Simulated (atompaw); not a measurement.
# A PAW (atompaw) potential for gadolinium, from input to tests

Do these settings give a usable potential? It is generated, then checked for scattering, ghosts and hardness.

Method: atompaw 4.2.0.5, PBE, scalar-relativistic.

### Step 1. Settings

Typed settings, in words:

| Quantity | Value |
| --- | --- |
| element | gadolinium (Gd, Z = 64) |
| type | PAW |
| frozen core | [Kr] 4d10 |
| valence charge | 18 |
| reference configuration | 4f7 5s2 5p6 5d1.5 6s1.5 6p0 |
| partial waves | 5s (bound): rc 1.75 bohr; 6s (bound): rc 3.00 bohr; 5p (bound): rc 2.85 bohr; 6p (bound, empty): rc 3.00 bohr; 5d (bound): rc 3.00 bohr; 5d channel at 3.95 Ry: rc 3.00 bohr; 4f (bound): rc 1.50 bohr; 4f channel at -0.2 Ry: rc 1.50 bohr |
| local potential | ultrasoft scheme with l = 4 at -0.5 Ry, radius 2.90 bohr |
| core correction | smooth core density matched at 2.75 bohr |
| augmentation charge | besselshape compensation charge, radius 2.80 bohr; PAW radius 3.00 bohr; waves and projectors: custom polynom2 7 10 vanderbiltortho |

The nodes and maxima of the atom's own shells, from an earlier all-electron run, set the scale for the radii.

All-electron outer shells of the reference configuration (PBE, scalar-relativistic, ld1.x):

| shell | level (eV) | outermost node (bohr) | outermost maximum (bohr) |
| --- | --- | --- | --- |
| 4p | -275.63 | 0.29 | 0.54 |
| 4d | -146.95 | 0.27 | 0.56 |
| 5s | -48.96 | 0.65 | 1.20 |
| 5p | -26.54 | 0.70 | 1.35 |
| 4f | -7.93 | – | 0.56 |
| 6s | -3.88 | 1.61 | 3.42 |
| 5d | -2.10 | 0.79 | 2.00 |
| 6p | -1.22 | 1.94 | 4.73 |

### Step 2. Generation

File Gd.input:

```
Gd 64
GGA-PBE scalarrelativistic loggrid 2001 logderivrange -6 5 276
6 6 5 4 0 0
6 0 1.5
6 1 0
5 2 1.5
4 3 7
0 0 0
c
c
c
c
v
v
c
c
c
v
v
c
c
v
v
3
3.00 2.80 2.90 2.75
n
n
y
3.95
n
y
-0.2
n
custom polynom2 7 10 vanderbiltortho besselshape
4 -0.5 ultrasoft
1.75
3.00
2.85
3.00
3.00
3.00
1.50
1.50
PWSCFOUT
UPFDX 0.0125d0 UPFXMIN -7.d0 UPFZMESH 64.d0
END
```

The run is started by

```console
$ atompaw < Gd.input > Gd.log
```

The output, the file Gd (summary file):

```text
 Completed calculations for Gd (AE)

 Exchange-correlation type: GGA, Perdew-Burke-Ernzerhof

 Radial integration grid is logarithmic 
 r0 =   1.0575335E-04 h =   6.7682145E-03   n =      2001 rmax =   8.0000000E+01

 Scalar relativistic calculation

 AEatom converged in  38 iterations
   nz     =  64.00
   delta  =       1.114051817902E-14

 All Electron Orbital energies:         
  n  l      occupancy      energy
  1  0      2.0000000E+00 -3.6825928E+03
  2  0      2.0000000E+00 -6.0799564E+02
  3  0      2.0000000E+00 -1.3474570E+02
  4  0      2.0000000E+00 -2.7097523E+01
  5  0      2.0000000E+00 -3.5984327E+00
  6  0      1.5000000E+00 -2.8509263E-01
  2  1      6.0000000E+00 -5.4100649E+02
  3  1      6.0000000E+00 -1.1399666E+02
  4  1      6.0000000E+00 -2.0258593E+01
  5  1      6.0000000E+00 -1.9507012E+00
  6  1      0.0000000E+00 -8.9539480E-02
  3  2      1.0000000E+01 -8.6621382E+01
  4  2      1.0000000E+01 -1.0800658E+01
  5  2      1.5000000E+00 -1.5433672E-01
  4  3      7.0000000E+00 -5.8273899E-01

 Total energy
   Total                    :   -22542.17765761774717

 ---
 Completed calculations for Gd (SC)

 Exchange-correlation type: GGA, Perdew-Burke-Ernzerhof

 Radial integration grid is logarithmic 
 r0 =   1.0575335E-04 h =   6.7682145E-03   n =      2001 rmax =   8.0000000E+01

 Scalar relativistic calculation

 SCatom converged in   4 iterations
   nz     =  64.00
   delta  =       1.574759919534E-15

 Valence Electron Orbital energies:         
  n  l      occupancy      energy
   5  0      2.0000000E+00 -3.5984327E+00
   6  0      1.5000000E+00 -2.8509264E-01
   5  1      6.0000000E+00 -1.9507012E+00
   6  1      0.0000000E+00 -8.9539484E-02
   5  2      1.5000000E+00 -1.5433672E-01
   4  3      7.0000000E+00 -5.8273899E-01

 Total energy
   Total                    :   -22542.17765762110503
   Valence                  :     -682.88789702906979

 PAW parameters: 
       lmax =            3
         rc =    3.0023901880053487     
        irc =         1516
   rc_shape =    2.8058992876831548     
    rc_vloc =    2.9024825307724145     
    rc_core =    2.7681719226397465     
   Vloc: Non norm-conserving form with l= 4;e=  -5.0000E-01
   Projector type: improved polynomial pseudization + Vanderbilt ortho.
   Bessel compensation charge shape zeroed at   2.8059E+00

 Number of basis functions     8
 No.   n  nodes  l      Energy         Cp coeff         Occ
  1    5    4    0   -0.3598433E+01 -0.7761900E+00  0.2000000E+01
  2    6    5    0   -0.2850926E+00  0.5088158E+01  0.1500000E+01
  3    5    3    1   -0.1950701E+01  0.2079768E+02  0.6000000E+01
  4    6    4    1   -0.8953948E-01 -0.1195973E+03  0.0000000E+00
  5    5    2    2   -0.1543367E+00  0.1391802E+03  0.1500000E+01
  6  999    3    2    0.3950000E+01 -0.4955082E+01  0.0000000E+00
  7    4    0    3   -0.5827390E+00 -0.2914478E+03  0.7000000E+01
  8  999    1    3   -0.2000000E+00 -0.1156087E+04  0.0000000E+00

 Eigenvalues of overlap operator (in the basis of projectors):
    1        2.42971797E-01
    2        4.52375052E-01
    3        3.72584154E+00
    4        5.25310428E+00
    5        2.93174157E+01
    6        2.57445858E+05
    7        4.88030557E+07
    8        7.18090220E+07

 Orbital leakage outside PAW augmentation regions
   orb  is_core?  %out_of_sphere
   1 0    T           0.00
   2 0    T           0.00
   3 0    T           0.00
   4 0    T           0.00
   5 0    F           0.29
   6 0    F          76.61
   2 1    T           0.00
   3 1    T          -0.00
   4 1    T           0.00
   5 1    F           1.84
   6 1    F          93.97
   3 2    T           0.00
   4 2    T           0.00
   5 2    F          39.71
   4 3    F           0.46

 Summary of PAW energies
   Total valence energy     :   -682.88674287361516
   Smooth energy            :     18.99598450563360
   One center               :   -701.88272737924876
   Smooth kinetic           :     19.85542955702167
   Vloc energy              :      1.78315853441646
   Smooth exch-corr         :     -6.20616424671668
   One-center xc            :   -490.88208247185304
```

Run time: 10 s. Hardware: 1 thread of Intel Xeon 6975P-C, shared host.

Partial waves on a coarse radial grid (AE all-electron, PS pseudo):

| r (bohr) | 6p AE | 6p PS | 4f AE | 4f PS |
| --- | --- | --- | --- | --- |
| 0.115 | -0.0292 | 0.0002 | 0.1113 | 0.0003 |
| 0.231 | -0.0441 | 0.0010 | 0.4994 | 0.0037 |
| 0.346 | 0.0635 | 0.0023 | 0.8514 | 0.0144 |
| 0.462 | 0.1044 | 0.0041 | 1.0398 | 0.0337 |
| 0.577 | 0.0677 | 0.0064 | 1.0838 | 0.0619 |
| 0.692 | -0.0028 | 0.0093 | 1.0430 | 0.1063 |
| 0.808 | -0.0746 | 0.0128 | 0.9615 | 0.1756 |
| 0.923 | -0.1300 | 0.0169 | 0.8669 | 0.2610 |
| 1.038 | -0.1649 | 0.0218 | 0.7720 | 0.3380 |
| 1.154 | -0.1799 | 0.0274 | 0.6821 | 0.3975 |
| 1.269 | -0.1779 | 0.0338 | 0.6010 | 0.4587 |
| 1.385 | -0.1625 | 0.0413 | 0.5278 | 0.5018 |
| 1.500 | -0.1374 | 0.0497 | 0.4635 | 0.4635 |
| 1.615 | -0.1055 | 0.0593 | 0.4070 | 0.4070 |
| 1.731 | -0.0691 | 0.0704 | 0.3571 | 0.3571 |
| 1.846 | -0.0307 | 0.0830 | 0.3138 | 0.3138 |
| 1.962 | 0.0090 | 0.0974 | 0.2758 | 0.2758 |
| 2.077 | 0.0482 | 0.1136 | 0.2430 | 0.2430 |
| 2.192 | 0.0864 | 0.1320 | 0.2144 | 0.2144 |
| 2.308 | 0.1235 | 0.1526 | 0.1893 | 0.1893 |
| 2.423 | 0.1584 | 0.1752 | 0.1675 | 0.1675 |
| 2.538 | 0.1914 | 0.1996 | 0.1485 | 0.1485 |
| 2.654 | 0.2225 | 0.2256 | 0.1318 | 0.1318 |
| 2.769 | 0.2511 | 0.2519 | 0.1172 | 0.1172 |
| 2.885 | 0.2778 | 0.2779 | 0.1044 | 0.1044 |
| 3.000 | 0.3022 | 0.3022 | 0.0932 | 0.0932 |

### Step 3. Scattering by logarithmic derivatives

Taken from the files of the generation run. The phase is arctan(r·u′/u) with u = r·R, unwrapped, with energies in Ry. A pole is an energy at which the radial function vanishes at the test radius. The pseudo phase is shifted by a multiple of π to meet the all-electron one at the reference energy. Levels narrower than the energy grid can be missing from the poles. The last column is the largest difference on the grid between −1 and +1 Ry.

```tsv
channel	radius (bohr)	reference (Ry)	poles AE	poles PS	window around the reference with phases within 0.05 rad (Ry)	largest difference near zero (rad)
s	3.00	-0.29	-3.56, 2.17	-3.56, 1.80	below 2.0	0.026
p	3.00	-0.09	-1.83, 3.43	-1.83, 3.13	below 4.7	0.049
d	3.00	-0.15	0.52	0.59	below 1.4	0.033
f	3.00	-0.58	-0.58, 3.20	-0.58, 3.52	below 1.2	0.017
```

Phases (rad) along the scan:

| E (Ry) | p AE | p PS | f AE | f PS |
| --- | --- | --- | --- | --- |
| -6.00 | 1.426 | 1.424 | 1.441 | 1.442 |
| -5.52 | 1.419 | 1.417 | 1.436 | 1.437 |
| -5.04 | 1.410 | 1.408 | 1.431 | 1.431 |
| -4.56 | 1.400 | 1.398 | 1.425 | 1.425 |
| -4.08 | 1.387 | 1.385 | 1.417 | 1.418 |
| -3.60 | 1.369 | 1.367 | 1.409 | 1.410 |
| -3.12 | 1.342 | 1.340 | 1.399 | 1.400 |
| -2.64 | 1.290 | 1.287 | 1.387 | 1.387 |
| -2.16 | 0.946 | 0.941 | 1.372 | 1.372 |
| -1.68 | -1.676 | -1.677 | 1.352 | 1.352 |
| -1.20 | -1.790 | -1.791 | 1.322 | 1.322 |
| -0.72 | -1.869 | -1.870 | 1.232 | 1.232 |
| -0.24 | -1.981 | -1.981 | -1.859 | -1.859 |
| 0.24 | -2.215 | -2.216 | -1.955 | -1.955 |
| 0.72 | -2.924 | -2.952 | -2.132 | -2.126 |
| 1.20 | -4.005 | -4.050 | -2.669 | -2.616 |
| 1.68 | -4.399 | -4.430 | -3.921 | -3.801 |
| 2.16 | -4.551 | -4.577 | -4.432 | -4.368 |
| 2.64 | -4.632 | -4.657 | -4.606 | -4.560 |
| 3.12 | -4.685 | -4.711 | -4.700 | -4.657 |
| 3.60 | -4.726 | -4.755 | -4.769 | -4.723 |
| 4.08 | -4.762 | -4.797 | -4.838 | -4.781 |
| 4.56 | -4.799 | -4.843 | -4.933 | -4.851 |

### Step 4. Plane-wave convergence, by spherical Bessel functions

This step uses the generator's waves and projectors in a separate script. Basis: spherical Bessel functions vanishing at 20 bohr, q² up to the cutoff; potential fixed at the reference.

All-electron valence levels (Ry): 5s -3.5984, 6s -0.2851, 5p -1.9507, 6p -0.0895, 5d -0.1543, 4f -0.5827. The lowest levels of each channel (Ry) by cutoff; the last column sums, over occupied levels, occupation times the distance from the level at 400 Ry. A positive value at high cutoff is not a bound level.

| cutoff (Ry) | s #1 | s #2 | p #1 | p #2 | d #1 | f #1 | Σ f·Δε (mRy) |
| --- | --- | --- | --- | --- | --- | --- | --- |
| 8 | -3.5688 | -0.2849 | -1.9306 | -0.0889 | -0.1404 | 0.0933 | 4921.3 |
| 15 | -3.5983 | -0.2850 | -1.9467 | -0.0894 | -0.1524 | 0.0933 | 4747.7 |
| 25 | -3.5983 | -0.2851 | -1.9498 | -0.0895 | -0.1539 | -0.4859 | 671.9 |
| 40 | -3.5984 | -0.2851 | -1.9505 | -0.0895 | -0.1542 | -0.5325 | 341.4 |
| 55 | -3.5984 | -0.2851 | -1.9506 | -0.0895 | -0.1543 | -0.5488 | 225.8 |
| 90 | -3.5984 | -0.2851 | -1.9507 | -0.0895 | -0.1543 | -0.5574 | 165.2 |
| 120 | -3.5984 | -0.2851 | -1.9507 | -0.0895 | -0.1543 | -0.5600 | 147.4 |
| 180 | -3.5984 | -0.2851 | -1.9507 | -0.0895 | -0.1543 | -0.5698 | 78.1 |
| 260 | -3.5984 | -0.2851 | -1.9507 | -0.0895 | -0.1543 | -0.5781 | 20.1 |
| 400 | -3.5984 | -0.2851 | -1.9507 | -0.0895 | -0.1543 | -0.5810 | 0.0 |

The sum stays within 10 mRy only somewhere over 300 Ry and within 1 mRy only somewhere over 300 Ry. The sum leaves out empty levels, which can need more. Ghost test: no level below the all-electron spectrum of its channel (s, p, d, f tested).

### Step 5. Outcome

| quantity | value |
| --- | --- |
| cutoffs for 10 and 1 mRy, occupied levels | over 300 Ry and over 300 Ry |
| bound ghosts | none found |
| largest phase difference near zero energy, channels read | 0.049 rad |
| lowest eigenvalue of the overlap (Bessel basis) | 0.369 (s) |
| share of valence orbitals outside the PAW sphere | 5s 0 %, 6s 77 %, 5p 2 %, 6p 94 %, 5d 40 %, 4f 0 % |
| UPF file | written |

**Reading.** The potential is very hard: the looser tolerance needs over 300 Ry. The slowest occupied level is 4f: taken alone it needs over 300 Ry to come within 1 mRy, against 25 Ry for 5p. The Bessel-basis test finds no level below the valence levels. Of the channels read, p scatters worst near zero energy, by up to 0.05 rad.
